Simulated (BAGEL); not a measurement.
**One shape, several levels: singlet [SiSeF3]+**

Wanted: a comparison of 6 runs (HF/3-21G, HF/6-31G*, B3LYP/6-31G*, B3LYP/def2-SVP, PBE0/def2-SVP, RI-MP2/def2-SVP) of singlet [SiSeF3]+. 

Program for the calculation: BAGEL 1.2.2.

**1. The system as given**

[SiSeF3]+ has 5 atoms, charge +1, and is taken as a singlet. SMILES of the parent species: `F[Si](F)(F)[Se]`. The coordinates come from a PBE0-D4/def2-TZVP relaxation. That shape belongs to the parent species and isn't relaxed for this state.

Bond lengths: F1–Si2 1.573 Å, Si2–F3 1.574 Å, Si2–F4 1.573 Å, Si2–Se5 2.236 Å. Angles: F1–Si2–F3 108.5°, F1–Si2–F4 106.2°, F1–Si2–Se5 112.7°, F3–Si2–F4 108.5°, F3–Si2–Se5 108.1°, F4–Si2–Se5 112.6°.

**2. The energy at HF/3-21G (density fitting with qzvpp-jkfit) (run 1)**

File hf.json:

```json
{ "bagel": [

{
  "title": "molecule",
  "basis": "3-21g",
  "df_basis": "qzvpp-jkfit",
  "angstrom": true,
  "geometry": [
    { "atom": "F", "xyz": [       0.019100,       0.030200,       1.613100 ] },
    { "atom": "Si", "xyz": [       0.076200,      -0.080300,       0.044800 ] },
    { "atom": "F", "xyz": [      -0.439500,      -1.506900,      -0.373500 ] },
    { "atom": "F", "xyz": [       1.594500,       0.038500,      -0.349900 ] },
    { "atom": "Se", "xyz": [      -1.200400,       1.445000,      -0.975800 ] }
  ]
},

{
  "title": "hf",
  "charge": 1
},

{
  "title": "print",
  "file": "orbitals.molden",
  "orbitals": true
}

]}
```

On the command line:

```
$ BAGEL_NUM_THREADS=1 BAGEL hf.json > hf.out
```

Standard output:

```text
* using 1 threads per process

  ===============================================================
  ===============================================================

  *** Geometry ***

  { "atom" : "F", "xyz" : [      0.036094,      0.057070,      3.048317 ] },
  { "atom" : "Si", "xyz" : [      0.143997,     -0.151745,      0.084660 ] },
  { "atom" : "F", "xyz" : [     -0.830535,     -2.847628,     -0.705813 ] },
  { "atom" : "F", "xyz" : [      3.013168,      0.072754,     -0.661215 ] },
  { "atom" : "Se", "xyz" : [     -2.268427,      2.730654,     -1.843995 ] },

  Number of auxiliary basis functions:      625

  Since a DF basis is specified, we compute 2- and 3-index integrals:
    o Being stored without compression. Storage requirement is 0.019 GB

  Number of basis functions:       62
  Number of electrons      :       75

    * METHOD: MOLECULE                             0.27

  *** RHF ***

  === Nuclear Repulsion ===
   443.9863596213

      * DIIS with orbital gradients will be used.

  === RHF iteration (3-21g) ===
      0      -2972.08389711          0.02605446           0.09
      1      -2972.27871946          0.01568037           0.09
      2      -2972.34387793          0.00090274           0.09
      3      -2972.34459544          0.00023760           0.09
      4      -2972.34464991          0.00007194           0.08
      5      -2972.34465385          0.00002658           0.09
      6      -2972.34465425          0.00000551           0.09
      7      -2972.34465428          0.00000160           0.09
      8      -2972.34465428          0.00000098           0.09
      9      -2972.34465429          0.00000062           0.09
     10      -2972.34465429          0.00000032           0.09
     11      -2972.34465429          0.00000008           0.09
     12      -2972.34465429          0.00000003           0.09
     13      -2972.34465429          0.00000002           0.09
     14      -2972.34465429          0.00000002           0.09
     15      -2972.34465429          0.00000002           0.09
     16      -2972.34465429          0.00000002           0.09
     17      -2972.34465429          0.00000002           0.09
     18      -2972.34465429          0.00000002           0.09
     19      -2972.34465429          0.00000001           0.09
     20      -2972.34465429          0.00000001           0.08
     21      -2972.34465429          0.00000001           0.09
    * SCF iteration converged.

    * Permanent dipole moment:
           (    1.261608,    -1.583729,     1.008316) a.u.

    * METHOD: HF                                   2.07

    * METHOD: PRINT                                0.01

  ===============================================================
```

Run time: 2.5 s. Hardware: 1 thread of Arm Neoverse V2, shared host; peak memory 0.12 GiB.

**3. A single-point energy at HF/6-31G(d) (density fitting with qzvpp-jkfit, spherical functions) (run 2)**

File input.json:

```json
{ "bagel" : [

{
  "title" : "molecule",
  "basis" : "6-31gs.json",
  "df_basis" : "qzvpp-jkfit",
  "angstrom" : true,
  "geometry" : [
    { "atom" : "F", "xyz" : [    0.019100,    0.030200,    1.613100 ] },
    { "atom" : "Si", "xyz" : [    0.076200,   -0.080300,    0.044800 ] },
    { "atom" : "F", "xyz" : [   -0.439500,   -1.506900,   -0.373500 ] },
    { "atom" : "F", "xyz" : [    1.594500,    0.038500,   -0.349900 ] },
    { "atom" : "Se", "xyz" : [   -1.200400,    1.445000,   -0.975800 ] }
  ]
},
{
  "title" : "hf",
  "charge" : 1
},
{
  "title" : "print",
  "file" : "orbitals.molden",
  "orbitals" : true
}

]}
```

The basis set 6-31G* is read from a file made from the Basis Set Exchange's data (not shown).

On the command line:

```
$ BAGEL_NUM_THREADS=1 BAGEL input.json > input.out
```

Standard output:

```text
* using 1 threads per process

  ===============================================================
  ===============================================================

  *** Geometry ***

  { "atom" : "F", "xyz" : [      0.036094,      0.057070,      3.048317 ] },
  { "atom" : "Si", "xyz" : [      0.143997,     -0.151745,      0.084660 ] },
  { "atom" : "F", "xyz" : [     -0.830535,     -2.847628,     -0.705813 ] },
  { "atom" : "F", "xyz" : [      3.013168,      0.072754,     -0.661215 ] },
  { "atom" : "Se", "xyz" : [     -2.268427,      2.730654,     -1.843995 ] },

  Number of auxiliary basis functions:      625

  Since a DF basis is specified, we compute 2- and 3-index integrals:
    o Being stored without compression. Storage requirement is 0.042 GB

  Number of basis functions:       92
  Number of electrons      :       75

    * METHOD: MOLECULE                             0.39

  *** RHF ***

  === Nuclear Repulsion ===
   443.9863596213

      * DIIS with orbital gradients will be used.

  === RHF iteration (6-31gs.json) ===
      0      -2986.25219724          0.02191151           0.15
      1      -2986.44823266          0.01424264           0.14
      2      -2986.56369216          0.00084818           0.14
      3      -2986.56460910          0.00017785           0.14
      4      -2986.56465050          0.00005936           0.14
      5      -2986.56465391          0.00001874           0.14
      6      -2986.56465437          0.00000631           0.14
      7      -2986.56465443          0.00000206           0.14
      8      -2986.56465443          0.00000092           0.14
      9      -2986.56465444          0.00000056           0.14
     10      -2986.56465444          0.00000036           0.14
     11      -2986.56465444          0.00000021           0.14
     12      -2986.56465444          0.00000009           0.14
     13      -2986.56465444          0.00000004           0.14
     14      -2986.56465444          0.00000001           0.13
     15      -2986.56465444          0.00000001           0.14
    * SCF iteration converged.

    * Permanent dipole moment:
           (    1.285441,    -1.585827,     1.027727) a.u.

    * METHOD: HF                                   2.51

    * METHOD: PRINT                                0.01

  ===============================================================
```

It took 3.3 s on 1 thread of Arm Neoverse V2, shared host; peak memory 0.18 GiB.

**4. A single-point energy at B3LYP/6-31G(d) (density fitting with qzvpp-jkfit, spherical functions) (run 3)**

File job.json:

```json
{ "bagel": [

{
  "title": "molecule",
  "basis": "6-31gs.json",
  "df_basis": "qzvpp-jkfit",
  "angstrom": "true",
  "geometry": [
    { "atom": "F", "xyz": [       0.019100,       0.030200,       1.613100 ] },
    { "atom": "Si", "xyz": [       0.076200,      -0.080300,       0.044800 ] },
    { "atom": "F", "xyz": [      -0.439500,      -1.506900,      -0.373500 ] },
    { "atom": "F", "xyz": [       1.594500,       0.038500,      -0.349900 ] },
    { "atom": "Se", "xyz": [      -1.200400,       1.445000,      -0.975800 ] }
  ]
},

{ "title": "ks", "xc_func": "b3lyp", "charge": 1 },

{ "title": "print", "file": "orbitals.molden", "orbitals": "true" }

]}
```

The basis set 6-31G* is read from a file made from the Basis Set Exchange's data (not shown).

On the command line:

```
$ BAGEL_NUM_THREADS=1 BAGEL job.json > job.out
```

Standard output:

```text
* using 1 threads per process

  ===============================================================
  ===============================================================

  *** Geometry ***

  { "atom" : "F", "xyz" : [      0.036094,      0.057070,      3.048317 ] },
  { "atom" : "Si", "xyz" : [      0.143997,     -0.151745,      0.084660 ] },
  { "atom" : "F", "xyz" : [     -0.830535,     -2.847628,     -0.705813 ] },
  { "atom" : "F", "xyz" : [      3.013168,      0.072754,     -0.661215 ] },
  { "atom" : "Se", "xyz" : [     -2.268427,      2.730654,     -1.843995 ] },

  Number of auxiliary basis functions:      625

  Since a DF basis is specified, we compute 2- and 3-index integrals:
    o Being stored without compression. Storage requirement is 0.042 GB

  Number of basis functions:       92
  Number of electrons      :       75

    * METHOD: MOLECULE                             0.38

  *** Kohn-Sham DFT ***

    * Removing 8877 points whose weight is below 1.00e-10
    * Grid points: 65653

  === Nuclear Repulsion ===
   443.9863596213

       - DIIS with orbital gradients will be used.

  === KS iteration (b3lyp / 6-31gs.json) ===
      0      -2850.36989219          0.12436874           0.37
      1      -2567.49066757          0.21536196           0.34
      2      -2661.81026374          0.10247910           0.34
      3      -2581.14264851          0.18812729           0.35
      4      -2832.56688836          0.16327385           0.34
      5      -2836.95117976          0.15818425           0.34
      6      -2837.19676764          0.15782127           0.34
      7      -2832.55091831          0.17004688           0.34
      8      -2658.91787646          0.14766131           0.34
      9      -2970.73632751          0.10503225           0.34
     10      -2859.14424315          0.18227195           0.34
     11      -2863.54775530          0.32063446           0.34
     12      -2856.44101831          0.17929051           0.34
     13      -2939.19377866          0.27767460           0.34
     14      -2857.26781204          0.20265573           0.34
     15      -2981.19114933          0.12993495           0.34
[... 31 lines of this table left out ...]
     47      -2990.04951385          0.00000014           0.34
     48      -2990.04951385          0.00000011           0.34
     49      -2990.04951386          0.00000010           0.34
     50      -2990.04951386          0.00000008           0.34
     51      -2990.04951386          0.00000003           0.34
     52      -2990.04951386          0.00000002           0.34
     53      -2990.04951386          0.00000002           0.34
     54      -2990.04951386          0.00000001           0.34
    * SCF iteration converged.

    * Permanent dipole moment:
           (    1.055378,    -1.227115,     0.845081) a.u.

    * METHOD: KS                                  19.09

    * METHOD: PRINT                                0.01

  ===============================================================
```

It took 20 s on 1 thread of Arm Neoverse V2, shared host; peak memory 0.36 GiB.

Runs 4 to 5 aren't shown in full; the table further down has their settings and results.

**5. The energy at RI-MP2/def2-SVP (density fitting with qzvpp-jkfit) (run 6)**

File input.json:

```json
{ "bagel": [

{
  "title": "molecule",
  "basis": "svp",
  "df_basis": "qzvpp-jkfit",
  "angstrom": true,
  "geometry": [
    { "atom": "F", "xyz": [    0.019100,    0.030200,    1.613100 ] },
    { "atom": "Si", "xyz": [    0.076200,   -0.080300,    0.044800 ] },
    { "atom": "F", "xyz": [   -0.439500,   -1.506900,   -0.373500 ] },
    { "atom": "F", "xyz": [    1.594500,    0.038500,   -0.349900 ] },
    { "atom": "Se", "xyz": [   -1.200400,    1.445000,   -0.975800 ] }
  ]
},
{ "title": "hf", "charge": 1 },
{ "title": "mp2", "charge": 1, "ncore": 17 }

]}
```

On the command line:

```
$ BAGEL_NUM_THREADS=1 BAGEL input.json > input.out
```

Standard output:

```text
* using 1 threads per process

  ===============================================================
  ===============================================================

  *** Geometry ***

  { "atom" : "F", "xyz" : [      0.036094,      0.057070,      3.048317 ] },
  { "atom" : "Si", "xyz" : [      0.143997,     -0.151745,      0.084660 ] },
  { "atom" : "F", "xyz" : [     -0.830535,     -2.847628,     -0.705813 ] },
  { "atom" : "F", "xyz" : [      3.013168,      0.072754,     -0.661215 ] },
  { "atom" : "Se", "xyz" : [     -2.268427,      2.730654,     -1.843995 ] },

  Number of auxiliary basis functions:      625

  Since a DF basis is specified, we compute 2- and 3-index integrals:
    o Being stored without compression. Storage requirement is 0.042 GB

  Number of basis functions:       92
  Number of electrons      :       75

    * METHOD: MOLECULE                             0.34

  *** RHF ***

  === Nuclear Repulsion ===
   443.9863596213

      * DIIS with orbital gradients will be used.

  === RHF iteration (svp) ===
      0      -2985.90192579          0.02181537           0.15
      1      -2986.11301307          0.01452988           0.14
      2      -2986.23742158          0.00085191           0.14
      3      -2986.23839279          0.00020804           0.14
      4      -2986.23844197          0.00007700           0.13
      5      -2986.23844858          0.00002358           0.13
      6      -2986.23844942          0.00000866           0.14
      7      -2986.23844953          0.00000330           0.13
      8      -2986.23844956          0.00000174           0.13
      9      -2986.23844957          0.00000121           0.14
     10      -2986.23844958          0.00000069           0.14
     11      -2986.23844958          0.00000024           0.13
     12      -2986.23844958          0.00000011           0.14
     13      -2986.23844958          0.00000004           0.14
     14      -2986.23844958          0.00000002           0.14
     15      -2986.23844958          0.00000001           0.14
     16      -2986.23844958          0.00000001           0.14
    * SCF iteration converged.

    * Permanent dipole moment:
           (    1.322422,    -1.629618,     1.057311) a.u.

    * METHOD: HF                                   2.60

  *** RHF ***

  === Nuclear Repulsion ===
   443.9863596213

      * DIIS with orbital gradients will be used.

  === RHF iteration (svp) ===
      0      -2986.23844958          0.00000001           0.13
    * SCF iteration converged.

    * Permanent dipole moment:
           (    1.322422,    -1.629618,     1.057311) a.u.

  === DF-MP2 calculation ===

    * freezing 17 orbitals
    * 3-index integral transformation done
    * assembly done

      MP2 correlation energy:   -0.8398481677      0.07

      MP2 total energy:       -2987.0782977458

    * METHOD: MP2                                  0.35

  ===============================================================
```

Wall time 3.6 s (1 thread of Arm Neoverse V2, shared host); peak memory 0.18 GiB.

**6. All runs side by side**

| run | level | frozen core orbitals | energy (Eh) | HOMO energy (eV) | LUMO energy (eV) | HOMO–LUMO gap (eV) | wall time |
| --- | --- | --- | --- | --- | --- | --- | --- |
| 1 | HF/3-21G (density fitting with qzvpp-jkfit) | – | -2972.344654 | -19.24 | -10.94 | 8.30 | 2.5 s |
| 2 | HF/6-31G* (density fitting with qzvpp-jkfit, spherical functions) | – | -2986.564654 | -19.02 | -10.58 | 8.45 | 3.3 s |
| 3 | B3LYP/6-31G* (density fitting with qzvpp-jkfit, spherical functions) | – | -2990.049514 | -15.37 | -14.61 | 0.76 | 20 s |
| 4 | B3LYP/def2-SVP (density fitting with qzvpp-jkfit) | – | -2989.743797 | -15.47 | -14.69 | 0.77 | 17 s |
| 5 | PBE0/def2-SVP (density fitting with qzvpp-jkfit) | – | -2989.001496 | -15.78 | -14.54 | 1.23 | 13 s |
| 6 | RI-MP2/def2-SVP (density fitting with qzvpp-jkfit) | 17 | -2987.078298 | – | – | – | 3.6 s |

**7. Results**

| quantity | value |
| --- | --- |
| run 6: total energy | -2987.07830 Eh |
| run 6: correlation energy (17 core orbitals frozen) | -839.8 mEh |

Among the like runs compared (one geometry, species and surroundings), the HOMO–LUMO gap runs from 0.76 eV (B3LYP/6-31G*) to 8.45 eV (HF/6-31G*). Exact exchange widens orbital gaps. Totals of different functionals can't be ranked against each other. All runs together took 60 s, the longest 20 s.
